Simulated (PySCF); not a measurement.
# C₃H₂BF₂N: core binding energies at several levels of theory, part 3 of 4

PySCF 2.14.0. Atoms count from 0.

### 7 Core-electron binding energies: HF, X2C

What the job is given:

```
{"job": {"kind": "xps", "xc": "HF"}, "charge": 0, "multiplicity": 1}
N      2.664471    -0.491713     0.191572
C      1.693892     0.100225     0.763478
C      0.334915     0.120762     0.306022
C     -0.818267     0.132053    -0.092105
B     -2.257371     0.141522    -0.595848
F     -3.131991    -0.739760    -0.165552
F     -2.661125     1.029533    -1.475533
H      2.342684    -0.963620    -0.661237
H      1.888899     0.653629     1.696831
```

Method: delta-SCF UKS HF, pcX-2 on the ionised atom, pcseg-1 elsewhere, spin-free X2C.

The program printed:

```text
ground state, core basis on atom 0 (N), 139 functions
  cycle   1  E = -392.86446700  |g| = 7.32e-01
  cycle   2  E = -392.97251713  |g| = 4.07e-01
  cycle   3  E = -393.00332022  |g| = 8.61e-02
  cycle   4  E = -393.00564142  |g| = 3.29e-02
  cycle   5  E = -393.00595824  |g| = 1.05e-02
  cycle   6  E = -393.00600544  |g| = 4.81e-03
  cycle   7  E = -393.00601997  |g| = 2.01e-03
  cycle   8  E = -393.00602229  |g| = 6.42e-04
  cycle   9  E = -393.00602262  |g| = 2.35e-04
  E(ground) = -393.00602262 Eh
hole in N 1s of atom 0
  cycle   1  E = -377.40373342  |g| = 1.83e+00
  cycle   2  E = -377.75693618  |g| = 1.14e+00
  cycle   3  E = -378.11586984  |g| = 1.28e-01
  cycle   4  E = -378.12404079  |g| = 3.51e-02
  cycle   5  E = -378.12536327  |g| = 2.09e-02
  cycle   6  E = -378.12611843  |g| = 1.24e-02
  cycle   7  E = -378.12641467  |g| = 7.50e-03
  cycle   8  E = -378.12659664  |g| = 5.33e-03
  cycle   9  E = -378.12672060  |g| = 4.05e-03
  cycle  10  E = -378.12681389  |g| = 3.46e-03
  cycle  11  E = -378.12689625  |g| = 3.23e-03
  cycle  12  E = -378.12700741  |g| = 2.99e-03
  cycle  13  E = -378.12716526  |g| = 2.62e-03
  cycle  14  E = -378.12734116  |g| = 2.04e-03
  cycle  15  E = -378.12742220  |g| = 1.59e-03
  cycle  16  E = -378.12746835  |g| = 1.16e-03
  cycle  17  E = -378.12748545  |g| = 7.32e-04
  cycle  18  E = -378.12749389  |g| = 3.68e-04
  E(ion) = -378.12749389 Eh   <S^2> = 0.9378   hole on atom = 1.000   binding energy = 404.865 eV
ground state, core basis on atom 1 (C), 139 functions
  cycle   1  E = -392.99840079  |g| = 3.27e-02
  cycle   2  E = -392.99852977  |g| = 1.40e-02
  cycle   3  E = -392.99856594  |g| = 6.06e-03
  cycle   4  E = -392.99857435  |g| = 8.53e-04
  cycle   5  E = -392.99857455  |g| = 2.99e-04
  E(ground) = -392.99857455 Eh
hole in C 1s of atom 1
  cycle   1  E = -381.66236787  |g| = 1.49e+00
  cycle   2  E = -381.93089865  |g| = 8.98e-01
  cycle   3  E = -382.19221927  |g| = 2.00e-01
  cycle   4  E = -382.20932718  |g| = 6.93e-02
  cycle   5  E = -382.21226011  |g| = 2.88e-02
  cycle   6  E = -382.21401317  |g| = 2.55e-02
  cycle   7  E = -382.21595543  |g| = 2.49e-02
  cycle   8  E = -382.21672697  |g| = 2.52e-02
  cycle   9  E = -382.21339459  |g| = 2.29e-02
  cycle  10  E = -382.20504488  |g| = 3.42e-02
[... 30 cycles left out ...]
  cycle  41  E = -382.20568957  |g| = 3.79e-03
  cycle  42  E = -382.20561426  |g| = 3.78e-03
  cycle  43  E = -382.20559148  |g| = 3.75e-03
  cycle  44  E = -382.20564098  |g| = 3.80e-03
  cycle  45  E = -382.20564104  |g| = 3.79e-03
  cycle  46  E = -382.20565422  |g| = 3.82e-03
  cycle  47  E = -382.20560518  |g| = 3.78e-03
  cycle  48  E = -382.20449912  |g| = 8.36e-03
  cycle  49  E = -382.20528863  |g| = 4.33e-03
  cycle  50  E = -382.20551555  |g| = 3.55e-03
hole again with damping 0.5
  cycle   1  E = -381.66236787  |g| = 1.49e+00
  cycle   2  E = -381.93089865  |g| = 8.98e-01
  cycle   3  E = -382.20504109  |g| = 1.08e-01
  cycle   4  E = -382.20936300  |g| = 5.00e-02
  cycle   5  E = -382.21075419  |g| = 3.57e-02
  cycle   6  E = -382.21266485  |g| = 2.68e-02
  cycle   7  E = -382.21461848  |g| = 2.52e-02
  cycle   8  E = -382.21684820  |g| = 2.52e-02
  cycle   9  E = -382.21593507  |g| = 2.47e-02
  cycle  10  E = -382.20789469  |g| = 2.24e-02
[... 60 cycles left out ...]
  cycle  71  E = -382.20540410  |g| = 3.96e-03
  cycle  72  E = -382.20525502  |g| = 4.47e-03
  cycle  73  E = -382.20540327  |g| = 3.83e-03
  cycle  74  E = -382.20500824  |g| = 5.42e-03
  cycle  75  E = -382.20580443  |g| = 3.41e-03
  cycle  76  E = -382.20616591  |g| = 4.55e-03
  cycle  77  E = -382.20537979  |g| = 4.06e-03
  cycle  78  E = -382.20543635  |g| = 3.93e-03
  cycle  79  E = -382.20557701  |g| = 3.75e-03
  cycle  80  E = -382.20555105  |g| = 3.76e-03
hole again, all orbitals by overlap
  cycle   1  E = -381.66236787  |g| = 1.49e+00
  cycle   2  E = -381.93089865  |g| = 8.98e-01
  cycle   3  E = -382.20504109  |g| = 1.08e-01
  cycle   4  E = -382.20936300  |g| = 5.00e-02
  cycle   5  E = -382.21075419  |g| = 3.57e-02
  cycle   6  E = -382.21266485  |g| = 2.68e-02
  cycle   7  E = -382.21461848  |g| = 2.52e-02
  cycle   8  E = -382.21684820  |g| = 2.52e-02
  cycle   9  E = -382.21593507  |g| = 2.47e-02
  cycle  10  E = -382.20789469  |g| = 2.24e-02
[... 60 cycles left out ...]
  cycle  71  E = -382.20540410  |g| = 3.96e-03
  cycle  72  E = -382.20525502  |g| = 4.47e-03
  cycle  73  E = -382.20540327  |g| = 3.83e-03
  cycle  74  E = -382.20500824  |g| = 5.42e-03
  cycle  75  E = -382.20580443  |g| = 3.41e-03
  cycle  76  E = -382.20616591  |g| = 4.55e-03
  cycle  77  E = -382.20537979  |g| = 4.06e-03
  cycle  78  E = -382.20543635  |g| = 3.93e-03
  cycle  79  E = -382.20557701  |g| = 3.75e-03
  cycle  80  E = -382.20555105  |g| = 3.76e-03
  E(ion) = -382.20555105 Eh   <S^2> = 1.1007   hole on atom = 1.000   binding energy = 293.693 eV
ground state, core basis on atom 2 (C), 139 functions
  cycle   1  E = -392.99966845  |g| = 3.23e-02
  cycle   2  E = -392.99981126  |g| = 5.68e-03
  cycle   3  E = -392.99982085  |g| = 2.65e-03
  cycle   4  E = -392.99982258  |g| = 5.87e-04
  cycle   5  E = -392.99982271  |g| = 3.41e-04
  E(ground) = -392.99982271 Eh
hole in C 1s of atom 2
  cycle   1  E = -381.70454137  |g| = 1.50e+00
  cycle   2  E = -381.88815396  |g| = 1.03e+00
  cycle   3  E = -382.24034520  |g| = 2.43e-01
  cycle   4  E = -382.26548009  |g| = 6.28e-02
  cycle   5  E = -382.26833407  |g| = 3.01e-02
  cycle   6  E = -382.27033937  |g| = 2.85e-02
  cycle   7  E = -382.27299393  |g| = 2.79e-02
  cycle   8  E = -382.27626059  |g| = 2.74e-02
  cycle   9  E = -382.28278164  |g| = 2.41e-02
  cycle  10  E = -382.28553707  |g| = 2.50e-02
  cycle  11  E = -382.28608961  |g| = 2.45e-02
  cycle  12  E = -382.29138867  |g| = 2.06e-02
  cycle  13  E = -382.27829502  |g| = 6.97e-02
  cycle  14  E = -382.29311978  |g| = 1.31e-02
  cycle  15  E = -382.29288159  |g| = 1.27e-02
  cycle  16  E = -382.29394430  |g| = 2.88e-03
  cycle  17  E = -382.29399153  |g| = 1.86e-03
  cycle  18  E = -382.29399152  |g| = 1.46e-03
  cycle  19  E = -382.29400290  |g| = 7.20e-04
  cycle  20  E = -382.29400598  |g| = 1.80e-04
  E(ion) = -382.29400598 Eh   <S^2> = 1.7006   hole on atom = 1.000   binding energy = 291.320 eV
ground state, core basis on atom 3 (C), 139 functions
  cycle   1  E = -392.99886201  |g| = 2.83e-02
  cycle   2  E = -392.99893063  |g| = 1.22e-02
  cycle   3  E = -392.99895933  |g| = 6.07e-03
  cycle   4  E = -392.99896776  |g| = 4.52e-04
  E(ground) = -392.99896776 Eh
hole in C 1s of atom 3
  cycle   1  E = -381.73022263  |g| = 1.49e+00
  cycle   2  E = -381.95956090  |g| = 9.73e-01
  cycle   3  E = -382.27912178  |g| = 2.05e-01
  cycle   4  E = -382.29736321  |g| = 5.50e-02
  cycle   5  E = -382.29964272  |g| = 2.80e-02
  cycle   6  E = -382.30111766  |g| = 2.44e-02
  cycle   7  E = -382.30334218  |g| = 2.21e-02
  cycle   8  E = -382.30684354  |g| = 1.95e-02
  cycle   9  E = -382.31044751  |g| = 1.58e-02
  cycle  10  E = -382.31157579  |g| = 1.45e-02
  cycle  11  E = -382.31234965  |g| = 1.42e-02
  cycle  12  E = -382.31325258  |g| = 1.36e-02
  cycle  13  E = -382.31616375  |g| = 9.96e-03
  cycle  14  E = -382.31644536  |g| = 6.05e-03
  cycle  15  E = -382.31617588  |g| = 6.51e-03
  cycle  16  E = -382.31652835  |g| = 1.20e-03
  cycle  17  E = -382.31653346  |g| = 4.98e-04
  E(ion) = -382.31653346 Eh   <S^2> = 1.4755   hole on atom = 1.000   binding energy = 290.684 eV
ground state, core basis on atom 4 (B), 139 functions
  cycle   1  E = -392.99966539  |g| = 3.89e-02
  cycle   2  E = -392.99990738  |g| = 9.35e-03
  cycle   3  E = -392.99992263  |g| = 4.25e-03
  cycle   4  E = -392.99992606  |g| = 7.14e-04
  cycle   5  E = -392.99992624  |g| = 3.00e-04
  E(ground) = -392.99992624 Eh
hole in B 1s of atom 4
  cycle   1  E = -385.24265388  |g| = 1.15e+00
  cycle   2  E = -385.46717342  |g| = 5.70e-01
  cycle   3  E = -385.58469010  |g| = 2.05e-01
  cycle   4  E = -385.60298793  |g| = 4.66e-02
  cycle   5  E = -385.60424358  |g| = 1.79e-02
  cycle   6  E = -385.60462634  |g| = 9.88e-03
  cycle   7  E = -385.60484999  |g| = 6.03e-03
  cycle   8  E = -385.60500099  |g| = 4.83e-03
  cycle   9  E = -385.60511226  |g| = 4.23e-03
  cycle  10  E = -385.60525114  |g| = 4.03e-03
[... 3 cycles left out ...]
  cycle  14  E = -385.60608957  |g| = 2.45e-03
  cycle  15  E = -385.60621918  |g| = 1.93e-03
  cycle  16  E = -385.60629447  |g| = 1.30e-03
  cycle  17  E = -385.60629531  |g| = 1.49e-03
  cycle  18  E = -385.60631391  |g| = 6.27e-04
  cycle  19  E = -385.60631554  |g| = 5.57e-04
  cycle  20  E = -385.60631651  |g| = 5.29e-04
  cycle  21  E = -385.60631711  |g| = 5.21e-04
  cycle  22  E = -385.60631611  |g| = 5.31e-04
  cycle  23  E = -385.60631160  |g| = 3.19e-04
  E(ion) = -385.60631160 Eh   <S^2> = 0.9863   hole on atom = 1.000   binding energy = 201.191 eV
ground state, core basis on atom 5 (F), 139 functions
  cycle   1  E = -393.04949699  |g| = 3.92e-02
  cycle   2  E = -393.04958920  |g| = 1.03e-02
  cycle   3  E = -393.04960190  |g| = 5.20e-03
  cycle   4  E = -393.04960667  |g| = 7.92e-04
  cycle   5  E = -393.04960684  |g| = 3.82e-04
  E(ground) = -393.04960684 Eh
hole in F 1s of atom 5
  cycle   1  E = -366.69252000  |g| = 2.56e+00
  cycle   2  E = -367.36183225  |g| = 1.13e+00
  cycle   3  E = -367.56793125  |g| = 8.36e-02
  cycle   4  E = -367.56971639  |g| = 2.95e-02
  cycle   5  E = -367.57006686  |g| = 1.33e-02
  cycle   6  E = -367.57018393  |g| = 4.30e-03
  cycle   7  E = -367.57019694  |g| = 1.84e-03
  cycle   8  E = -367.57019903  |g| = 5.18e-04
  cycle   9  E = -367.57019968  |g| = 3.82e-04
  E(ion) = -367.57019968 Eh   <S^2> = 0.7603   hole on atom = 1.000   binding energy = 693.330 eV
```

Wall time 93 s (1 thread of Arm Neoverse N1, shared host); peak memory 0.5 GiB.

Diagnosis: The run did not converge. Numbers from the part that failed are no properties of the molecule.

### 8 X-ray photoelectron lines: SCAN, X2C

The job, as its differences from that of step 7:

```diff
@@ -1,2 +1,2 @@
-{"job": {"kind": "xps", "xc": "HF"}, "charge": 0, "multiplicity": 1}
+{"job": {"kind": "xps", "basis": "pcX-1"}, "charge": 0, "multiplicity": 1}
 N      2.664471    -0.491713     0.191572
```

Method: delta-SCF UKS SCAN, pcX-1 on the ionised atom, pcseg-1 elsewhere, spin-free X2C.

The program printed:

```text
ground state, core basis on atom 0 (N), 118 functions
  cycle   1  E = -394.80076122  |g| = 6.73e-01
  cycle   2  E = -394.64313798  |g| = 1.16e+00
  cycle   3  E = -394.87165615  |g| = 2.31e-01
  cycle   4  E = -394.88502033  |g| = 7.24e-02
  cycle   5  E = -394.88608737  |g| = 2.34e-02
  cycle   6  E = -394.88619443  |g| = 6.44e-03
  cycle   7  E = -394.88619535  |g| = 6.23e-03
  cycle   8  E = -394.88620582  |g| = 1.92e-03
  cycle   9  E = -394.88620592  |g| = 3.11e-04
  E(ground) = -394.88374943 Eh
hole in N 1s of atom 0
  cycle   1  E = -379.28286733  |g| = 1.85e+00
  cycle   2  E = -377.90603181  |g| = 2.31e+00
  cycle   3  E = -379.61304001  |g| = 8.13e-01
  cycle   4  E = -379.70846188  |g| = 6.68e-01
  cycle   5  E = -379.95808820  |g| = 2.60e-01
  cycle   6  E = -379.99269944  |g| = 6.93e-02
  cycle   7  E = -379.99553577  |g| = 2.09e-02
  cycle   8  E = -379.99572503  |g| = 8.30e-03
  cycle   9  E = -379.99576068  |g| = 3.33e-03
  cycle  10  E = -379.99577021  |g| = 2.35e-03
  cycle  11  E = -379.99577496  |g| = 1.01e-03
  cycle  12  E = -379.99578015  |g| = 6.17e-04
  cycle  13  E = -379.99578252  |g| = 5.21e-04
  cycle  14  E = -379.99578238  |g| = 2.71e-04
  E(ion) = -379.99378573 Eh   <S^2> = 0.7846   hole on atom = 1.000   binding energy = 405.177 eV
ground state, core basis on atom 1 (C), 118 functions
  cycle   1  E = -394.88574593  |g| = 6.08e-02
  cycle   2  E = -394.88081693  |g| = 1.53e-01
  cycle   3  E = -394.88652835  |g| = 1.25e-02
  cycle   4  E = -394.88655820  |g| = 7.32e-03
  cycle   5  E = -394.88656508  |g| = 5.29e-03
  cycle   6  E = -394.88657361  |g| = 4.89e-04
  E(ground) = -394.88567889 Eh
hole in C 1s of atom 1
  cycle   1  E = -383.55049227  |g| = 1.50e+00
  cycle   2  E = -380.37421840  |g| = 2.48e+00
  cycle   3  E = -381.13591871  |g| = 1.93e+00
  cycle   4  E = -383.81549884  |g| = 7.66e-01
  cycle   5  E = -383.97288274  |g| = 4.77e-01
  cycle   6  E = -384.10114024  |g| = 8.76e-02
  cycle   7  E = -384.10542694  |g| = 4.33e-02
  cycle   8  E = -384.10654721  |g| = 3.37e-02
  cycle   9  E = -384.10727628  |g| = 1.61e-02
  cycle  10  E = -384.10763062  |g| = 1.02e-02
  cycle  11  E = -384.10816168  |g| = 8.06e-03
  cycle  12  E = -384.10857353  |g| = 4.74e-03
  cycle  13  E = -384.10866018  |g| = 3.95e-03
  cycle  14  E = -384.10867644  |g| = 2.47e-03
  cycle  15  E = -384.10868535  |g| = 1.65e-03
  cycle  16  E = -384.10868727  |g| = 1.14e-03
  cycle  17  E = -384.10868893  |g| = 5.54e-04
  cycle  18  E = -384.10868925  |g| = 4.19e-04
  E(ion) = -384.10683063 Eh   <S^2> = 0.9354   hole on atom = 1.000   binding energy = 293.307 eV
ground state, core basis on atom 2 (C), 118 functions
  cycle   1  E = -394.88715799  |g| = 4.56e-02
  cycle   2  E = -394.88562470  |g| = 8.85e-02
  cycle   3  E = -394.88740779  |g| = 2.67e-02
  cycle   4  E = -394.88761033  |g| = 5.26e-03
  cycle   5  E = -394.88761318  |g| = 4.10e-03
  cycle   6  E = -394.88761674  |g| = 7.77e-04
  cycle   7  E = -394.88761667  |g| = 1.74e-04
  E(ground) = -394.88763980 Eh
hole in C 1s of atom 2
  cycle   1  E = -383.59113330  |g| = 1.51e+00
  cycle   2  E = -382.11944922  |g| = 2.23e+00
  cycle   3  E = -383.81679166  |g| = 8.63e-01
  cycle   4  E = -384.05898504  |g| = 4.55e-01
  cycle   5  E = -384.12574742  |g| = 2.69e-01
  cycle   6  E = -384.15630501  |g| = 1.01e-01
  cycle   7  E = -384.16227231  |g| = 3.60e-02
  cycle   8  E = -384.16299386  |g| = 1.41e-02
  cycle   9  E = -384.16329853  |g| = 9.27e-03
  cycle  10  E = -384.16357904  |g| = 6.35e-03
  cycle  11  E = -384.16375863  |g| = 3.80e-03
  cycle  12  E = -384.16383033  |g| = 2.56e-03
  cycle  13  E = -384.16385842  |g| = 2.24e-03
  cycle  14  E = -384.16387182  |g| = 1.63e-03
  cycle  15  E = -384.16388458  |g| = 1.04e-03
  cycle  16  E = -384.16388646  |g| = 1.14e-03
  cycle  17  E = -384.16388672  |g| = 3.23e-04
  E(ion) = -384.16286431 Eh   <S^2> = 0.9033   hole on atom = 1.000   binding energy = 291.836 eV
ground state, core basis on atom 3 (C), 118 functions
  cycle   1  E = -394.88733199  |g| = 6.29e-02
  cycle   2  E = -394.87976085  |g| = 1.78e-01
  cycle   3  E = -394.88821040  |g| = 1.31e-02
  cycle   4  E = -394.88825669  |g| = 5.87e-03
  cycle   5  E = -394.88826180  |g| = 3.88e-03
  cycle   6  E = -394.88826400  |g| = 5.74e-04
  cycle   7  E = -394.88826362  |g| = 1.40e-04
  E(ground) = -394.88807061 Eh
hole in C 1s of atom 3
  cycle   1  E = -383.61256169  |g| = 1.51e+00
  cycle   2  E = -380.03508403  |g| = 2.66e+00
  cycle   3  E = -383.34378814  |g| = 1.25e+00
  cycle   4  E = -384.13097022  |g| = 3.49e-01
  cycle   5  E = -384.13369678  |g| = 3.27e-01
  cycle   6  E = -384.18453255  |g| = 6.77e-02
  cycle   7  E = -384.18669354  |g| = 3.42e-02
  cycle   8  E = -384.18742279  |g| = 1.11e-02
  cycle   9  E = -384.18769152  |g| = 8.00e-03
  cycle  10  E = -384.18785615  |g| = 7.33e-03
  cycle  11  E = -384.18802684  |g| = 3.65e-03
  cycle  12  E = -384.18809213  |g| = 2.30e-03
  cycle  13  E = -384.18812141  |g| = 1.30e-03
  cycle  14  E = -384.18813157  |g| = 7.82e-04
  cycle  15  E = -384.18813206  |g| = 7.65e-04
  cycle  16  E = -384.18813368  |g| = 2.33e-04
  E(ion) = -384.18696981 Eh   <S^2> = 0.8787   hole on atom = 1.000   binding energy = 291.192 eV
ground state, core basis on atom 4 (B), 118 functions
  cycle   1  E = -394.88584888  |g| = 3.93e-02
  cycle   2  E = -394.88327218  |g| = 1.01e-01
  cycle   3  E = -394.88612578  |g| = 1.18e-02
  cycle   4  E = -394.88616367  |g| = 4.47e-03
  cycle   5  E = -394.88616695  |g| = 1.25e-03
  cycle   6  E = -394.88616775  |g| = 4.48e-04
  E(ground) = -394.88626445 Eh
hole in B 1s of atom 4
  cycle   1  E = -387.14481460  |g| = 1.16e+00
  cycle   2  E = -384.02687781  |g| = 2.31e+00
  cycle   3  E = -386.70759563  |g| = 1.13e+00
  cycle   4  E = -387.47379662  |g| = 3.16e-01
  cycle   5  E = -387.30911923  |g| = 5.69e-01
  cycle   6  E = -387.51423709  |g| = 1.49e-01
  cycle   7  E = -387.51882298  |g| = 1.16e-01
  cycle   8  E = -387.52524076  |g| = 4.47e-02
  cycle   9  E = -387.52633916  |g| = 1.02e-02
  cycle  10  E = -387.52644482  |g| = 5.52e-03
  cycle  11  E = -387.52646517  |g| = 5.37e-03
  cycle  12  E = -387.52648055  |g| = 4.69e-03
  cycle  13  E = -387.52649754  |g| = 1.56e-03
  cycle  14  E = -387.52650082  |g| = 5.72e-04
  cycle  15  E = -387.52650033  |g| = 5.12e-04
  cycle  16  E = -387.52650151  |g| = 4.01e-04
  E(ion) = -387.53027639 Eh   <S^2> = 0.8725   hole on atom = 1.000   binding energy = 200.167 eV
ground state, core basis on atom 5 (F), 118 functions
  cycle   1  E = -394.88289362  |g| = 3.82e-02
  cycle   2  E = -394.88264960  |g| = 3.86e-02
  cycle   3  E = -394.88269537  |g| = 3.17e-02
  cycle   4  E = -394.88293639  |g| = 1.13e-02
  cycle   5  E = -394.88296383  |g| = 1.38e-03
  cycle   6  E = -394.88296373  |g| = 3.66e-04
  E(ground) = -394.88465592 Eh
hole in F 1s of atom 5
  cycle   1  E = -368.49988459  |g| = 2.57e+00
  cycle   2  E = -366.98695087  |g| = 2.47e+00
  cycle   3  E = -367.59644156  |g| = 1.62e+00
  cycle   4  E = -369.21996893  |g| = 5.43e-01
  cycle   5  E = -369.31488054  |g| = 3.13e-01
  cycle   6  E = -369.34815015  |g| = 1.96e-01
  cycle   7  E = -369.36698480  |g| = 5.12e-02
  cycle   8  E = -369.36860488  |g| = 9.32e-03
  cycle   9  E = -369.36863000  |g| = 5.80e-03
  cycle  10  E = -369.36864227  |g| = 1.19e-03
  cycle  11  E = -369.36864319  |g| = 2.99e-04
  E(ion) = -369.37716592 Eh   <S^2> = 0.7559   hole on atom = 1.000   binding energy = 694.094 eV
```

It took 35 s on 1 thread of Arm Neoverse N1, shared host; peak memory 0.5 GiB.

The holes in one table. −ε is the ground-state orbital energy:

```tsv
hole	stands for	environment	ΔSCF (eV)	−ε (eV)	⟨S²⟩
N1s on N0	N0	imine nitrogen	405.18	386.4	0.785
C1s on C1	C1	C=N carbon	293.31 (doubtful)	276.1	0.935
C1s on C2	C2	alkyne carbon	291.84 (doubtful)	275.0	0.903
C1s on C3	C3	alkyne carbon	291.19 (doubtful)	274.5	0.879
B1s on B4	B4	boron bonded to C, 2 F	200.17 (doubtful)	183.7	0.872
F1s on F5	F5, F6	fluorine bonded to B	694.09	667.4	0.756
```

Each hole run stands for the others of its class of like atoms.

Doubtful: the ion did not converge, its hole moved, or its ⟨S²⟩ is well above 0.75.

(Continued in part 4 of 4.)
